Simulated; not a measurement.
# A two-dimensional sheet of SnO₂ of the 1H type: a line through an energy map, part 2 of 2

Aim: follow the energy of a two-dimensional sheet of SnO₂ of the 1H type (3 atoms in the cell) along one coordinate, lattice constant a of the sheet (both vectors scaled alike), with the other held at thickness: height of O2 above O3, all heights scaled alike = 2.290 Å.

DFT PBE+D3(BJ), scalar-relativistic, plane waves, PAW. The steps go on from the part before.

## 8. Point (3.337 Å, 2.290 Å)

Contents of input.yaml:

```yaml
crystal:
  lattice:
    - [3.337, 0.0, 0.0]
    - [-1.6685, 2.8899267724, 0.0]
    - [0.0, 0.0, 32.0]
  atoms:
    - { symbol: Sn, position: [0.0, 0.0, 0.5] }
    - { symbol: O, position: [0.3333333333, 0.6666666667, 0.53578125] }
    - { symbol: O, position: [0.3333333333, 0.6666666667, 0.46421875] }
  periodic: [true, true, false]
basis:
  ecutwfc: 420
kpoints:
  mp_grid: { grid: [12, 12, 1] }
hamiltonian:
  xc: pbe
  pseudopotentials: { kind: paw, paw: { folder: soft_1 } }
  dispersion: d3bj
scf:
  occupations: { method: gaussian, width: 0.02 }
output:
  forces: true
  stress: true
  eigenvalues: true
  write_density: true
  write_potential: true
  elf: true
  volumetric_format: npy
```

The run is started by

```bash
dft run input.yaml --threads 1 --pin off --max-ram 3072MiB --backend cpu --events-out ev --progress --plain --runs-dir out
```

What it wrote:

```text
[... 35 lines left out ...]
SCF 1 converged in 9 iterations: F = -7156.873706 eV  dr2 = 3.61e-8
WARN: The output density's exchange-correlation potential varies sharply where the density is thin. Do not read a vacuum level from v_tot or v_xc, or from such a field of the output density. On a cell that repeats whose density bears no net charge and no dipole along the vacuum's axis use v_es (v_loc + v_h of the components); under efield.dipole_correction with no amplitude use v_es + v_field, which holds any external_charges[].barrier, or the levels of the report's work_function block, which leave it out; under a non-zero efield.amplitude the vacuum is tilted and has no level; on a cell that repeats and bears such a dipole with no correction it is tilted too, and efield.dipole_correction with no amplitude gives each side of its ramp a level where efield: is served; in a cell that repeats whose density bears a net charge (total_charge, or a fill off its count) it is curved and has none; of a slab under crystal.periodic whose density bears no net charge use v_es, which has a level on each side, short of where the two are joined; of another it falls or rises all the way out and has none; of a slab beside external_charges read slab_vacuum_level instead, which it has where they leave it neutral. The grid or the basis barely resolves most such structure, and the values can differ between equally converged runs; as a rule a tighter scf.convergence.dr2_threshold does not remove it. Where the density itself ripples (under the LDA too) a higher basis.ecutwfc lessens it. The files hold the spikes' plane waves up to the density's cutoff. Files: v_tot_of_output_density and the like, and their columns of v_z.tsv (output.write_potential); v_xc_of_output_density and the like, and their columns of v_comp_z.tsv (output.write_potential_components). Measured: with its Gaussian average of σ = 0.25 Å subtracted twice, the exchange-correlation potential is over 0.1 eV at 12 of the grid points where the equally averaged density (valence and model cores) is under 1e-3 e/Å³, and 0.214 eV at the most among them, at an averaged density of 9.1e-8 e/Å³. The input density's (outcome.potential() and, of a run that writes arrays, v_tot and v_xc) is over 0.1 eV, so measured, at 5316 points of its own thin density, 0.196 eV at the most. See output.write_potential in the manual, Limitations
SCF converged after 9 iterations
Free energy (F): -7156.873706 eV
Harris-Foulkes:  -7156.873705 eV  (|F-HF|=5.96e-7)
Internal energy: -7156.872307 eV  (E = F + TS)
E sigma→0 (E₀):  -7156.873006 eV
Entropy (-TS):   -0.001399 eV (-0.466 meV/atom)
Fermi energy:    -7.550975 eV
--- Per-component energies (eV) ---
  E_band       = -514.778985
  E_kinetic    = 498.732254
  E_local      = -45703.284827  (includes V_loc(G=0)·N_el)
  E_nonlocal   = 248.909271
  E_hartree    = 22555.680356
  E_xc         = -265.771299
  E_vxc        = -258.786882  (∫ρ·V_xc dr)
  E_paw        = -4695.806491  (= ΣΔE_a)
  E_vpaw       = -411.695550  (= ΣTr[D̂ρ^β])
  E_aug_tail   = 0.001721  (compensation charges beyond the density's cutoff)
  E_ewald      = 20204.985406
  E_disp       = -0.318698  (pairwise vdW)
  E_smearing   = -0.001399  (= −TS)
  E_closure    = 0.000000  (closes the sum)
  Σ components = -7156.873706   (vs F -7156.873706, Δ=0.00e0)
--- Forces (eV/Å), atoms counted from 1 ---
  atom   1  Sn     0.00000000    -0.00000000     0.00000000
  atom   2  O      0.00000000     0.00000000     1.45102752
  atom   3  O      0.00000000     0.00000000    -1.45102752
  max |Σ_I F_I| component: 4.44e-16 eV/Å
--- 2D stress c σ (N/m, compression-positive) ---
      -10.231560       0.000000       0.000000
        0.000000     -10.231560       0.000000
        0.000000       0.000000       0.000000
  P = ½ c Tr σ = -10.2316 N/m
--- Band table (eV; the first three rows and the last of 19) ---
  k-point 0: bands = ["-28.9315", "-28.9315", "-28.9244", "-28.7732", "-28.7732", "-26.0108", "-24.2365", "-13.0467", "-9.8982", "-9.8982", "-8.9961", "-8.9961", "-8.3042", "-7.9548", "-3.4805", "-0.4261", "-0.1504"]
  k-point 1: bands = ["-28.9645", "-28.9198", "-28.8958", "-28.7933", "-28.7753", "-25.9507", "-24.1881", "-13.1340", "-10.2231", "-9.9808", "-9.2033", "-9.0050", "-7.9309", "-7.8869", "-3.2001", "-0.3294", "-0.0286"]
  k-point 2: bands = ["-29.0124", "-28.8877", "-28.8598", "-28.8465", "-28.7810", "-25.7814", "-24.0563", "-13.4178", "-10.7008", "-10.1993", "-9.6968", "-9.0292", "-7.8648", "-7.1275", "-2.5024", "-1.0440", "0.0197"]
  k-point 18: bands = ["-29.0901", "-29.0368", "-28.8465", "-28.8250", "-28.7570", "-24.8165", "-23.4308", "-14.5796", "-12.8176", "-10.9415", "-10.8593", "-9.7679", "-7.5436", "-4.3404", "-2.8485", "0.4479", "0.5857"]
```

It took 17 s on 1 thread of Arm Neoverse V1, shared host; peak memory 0.45 GiB.

From the log: work function 7.55 eV.

Plane-averaged electrostatic potential energy of an electron across the slab, counted from the Fermi level:

(z (Å), V (eV)): (8.89, 7.55), (9.19, 7.55), (9.48, 7.55), (9.78, 7.55), (10.07, 7.55), (10.37, 7.55), (10.67, 7.55), (10.96, 7.55), (11.26, 7.55), (11.56, 7.55), (11.85, 7.55), (12.15, 7.55), (12.44, 7.54), (12.74, 7.53), (13.04, 7.51), (13.33, 7.44), (13.63, 7.24), (13.93, 6.70), (14.22, 4.83), (14.52, 0.23), (14.81, -3.69), (15.11, -6.47), (15.41, -8.44), (15.70, -7.84), (16.00, -7.20), (16.30, -7.84), (16.59, -8.44), (16.89, -6.47), (17.19, -3.69), (17.48, 0.23), (17.78, 4.83), (18.07, 6.70), (18.37, 7.24), (18.67, 7.44), (18.96, 7.51), (19.26, 7.53), (19.56, 7.54), (19.85, 7.55), (20.15, 7.55), (20.44, 7.55), (20.74, 7.55), (21.04, 7.55), (21.33, 7.55), (21.63, 7.55), (21.93, 7.55), (22.22, 7.55), (22.52, 7.55), (22.81, 7.55), (23.11, 7.55)

Density in a lattice plane of the grid's cell (edges 3.34 and 32.00 Å, at 0.667 of the third edge), which holds O.

Ten even steps from ' ' (0.00 e/Å³) to '@' (3.50 e/Å³):
```
            
            
            
            
            
            
            
            
  ::@@::    
          ..
  ::@@::    
            
            
            
            
            
            
            
            
            
```
Columns run along the first of these edges and rows up along the second, over one cell in 6 and 20 even steps from the bottom left corner. Atoms in the plane (fractional): O at (0.33, 0.54), O at (0.33, 0.46).

ELF in the same plane.

Values, 12 rows by 6 columns:
```
0.00 0.00 0.00 0.00 0.00 0.00
0.00 0.00 0.00 0.00 0.00 0.00
0.00 0.00 0.00 0.00 0.00 0.00
0.00 0.00 0.00 0.00 0.00 0.00
0.04 0.26 0.38 0.26 0.05 0.00
0.19 0.11 0.06 0.11 0.19 0.25
0.04 0.26 0.38 0.26 0.05 0.00
0.00 0.00 0.00 0.00 0.00 0.00
0.00 0.00 0.00 0.00 0.00 0.00
0.00 0.00 0.00 0.00 0.00 0.00
0.00 0.00 0.00 0.00 0.00 0.00
0.00 0.00 0.00 0.00 0.00 0.00
```
Columns run along the first of these edges and rows up along the second, over one cell in 6 and 12 even steps from the bottom left corner. Atoms in the plane (fractional): O at (0.33, 0.54), O at (0.33, 0.46).

Both are smooth fields of the valence electrons: close to the nuclei they are not physical.

Maxima of ELF outside the ion cores: 0.89 beside O, off the lines to its neighbours, 0.7 Å from O; 0.81 in the shell around O, 0.7 Å from O.

## 9. What came out

What follows sums up all 2 parts.

```
lattice constant a of the sheet (both vectors scaled alike) (Å)  step  energy (meV/atom)  slope (meV/atom per Å)  band gap on the k-mesh (eV)
                                                          2.843     3                366                   −3109                         1.27
                                                          2.925     4                161                   −1920                         0.88
                                                          3.008     –                 44                    −941                         0.49
                                                          3.090     5                  0                    −160                         0.13
                                                          3.172     6                 12                     447                         0.00
                                                          3.255     7                 70                     844                         0.00
                                                          3.337     8                155                    1230                         0.00
```

Energies count from the lowest point of the line. Rows without a step come from runs not printed here or follow by symmetry. Slopes come from the forces (and the stress, where the cell changes), not from differences of energies.

In words: The lowest point of the line is at 3.090 Å. Energies and slopes round the minimum, fitted together, put the minimum at 3.1101 Å, with a curvature of about 7700 meV/atom per Å². The highest point computed, at 2.843 Å, lies 366 meV/atom above the lowest. The gap on the mesh reads zero on part of the line; semilocal functionals close small gaps early. This is one cut through a surface in two coordinates; the map's lowest point lies off it. The gap on the mesh closes on part of the grid.

Spin-orbit coupling is left out, though the cell holds Sn; it can move the gap.
